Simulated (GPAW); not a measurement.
Write an ASE script for GPAW 26.7.0 that does the following.

* Task: relaxation of cell and atoms
* Functional: BLYP
* Potentials or basis: PAW data sets generated in the run's folder for this functional
* Cutoff: 600 eV
* Basis: pw
* k mesh: 8 × 8 × 8
* Occupations: fermi-dirac, width 0.05 eV
* Spin: no spin polarisation
* Eigensolver: davidson
* Maxiter: 150
* Optimizer: BFGS
* Fmax: 0.02 eV/Å
* Max steps: 60
* Convergence: density=1e-05 forces=0.0001

The structure of GaSn lies in POSCAR:

```
GaSn
1.0
    0.0000000000      2.9028814200      3.0982155700
    2.7292512900      0.0000000000      3.0982155700
    2.7292512900      2.9028814200      0.0000000000
Ga Sn
1 1
Direct
    0.5000000000      0.5000000000      0.5000000000
    0.0000000000      0.0000000000      0.0000000000
```

The cell was built by a generator and needn't be a form met in nature.

These files were run (other wordings do the same):

run.py

```python
from ase.filters import FrechetCellFilter
from ase.io import read, write
from ase.optimize import BFGS
from gpaw import GPAW, PW, setup_paths

setup_paths.insert(0, '.')

atoms = read('POSCAR')

calc = GPAW(mode=PW(600),
            xc='BLYP',
            kpts={'size': (8, 8, 8), 'gamma': True},
            occupations={'name': 'fermi-dirac', 'width': 0.05},
            nbands=17,
            convergence={'density': 1e-05, 'forces': 0.0001},
            eigensolver='davidson',
            maxiter=150,
            txt='gpaw.txt')
atoms.calc = calc
opt = BFGS(FrechetCellFilter(atoms), trajectory='relax.traj', logfile='-')
done = opt.run(fmax=0.02, steps=60)
calc.write('gs.gpw')
write('result.traj', atoms)
print('Converged:', done)
print('Cell:', atoms.cell.cellpar().round(4))
print('Volume:', round(atoms.get_volume(), 4))
print(atoms.get_scaled_positions().round(5))
```

Potentials or basis: PAW data sets generated in the run's folder for this functional, pw.

Launch:

```sh
$ gpaw-setup -f BLYP Ga Sn
$ OMP_NUM_THREADS=1 python run.py
```

Results of the run:

| Property | Result |
| --- | --- |
| Relaxed volume | 26.87 Å³/atom |
| Relaxed cell | a = 4.233 Å, b = 4.236 Å, c = 4.238 Å, α = 59.94°, β = 60.01°, γ = 60.05° |
| Space group after relaxing (to 0.05 Å) | Fm-3m (No. 225) |
| Energy gained by relaxing | 85.1 meV/atom |
| Ionic steps | 8 |
| Pressure after relaxing | 0.0 GPa |
| Band gap on the k mesh | none (metal or under the smearing width) |

Caveat: the real-space grid changes only in steps as the cell moves.

It took 6 min on 1 thread of Arm Neoverse V1, with other jobs on the host, peak memory 0.46 GiB.
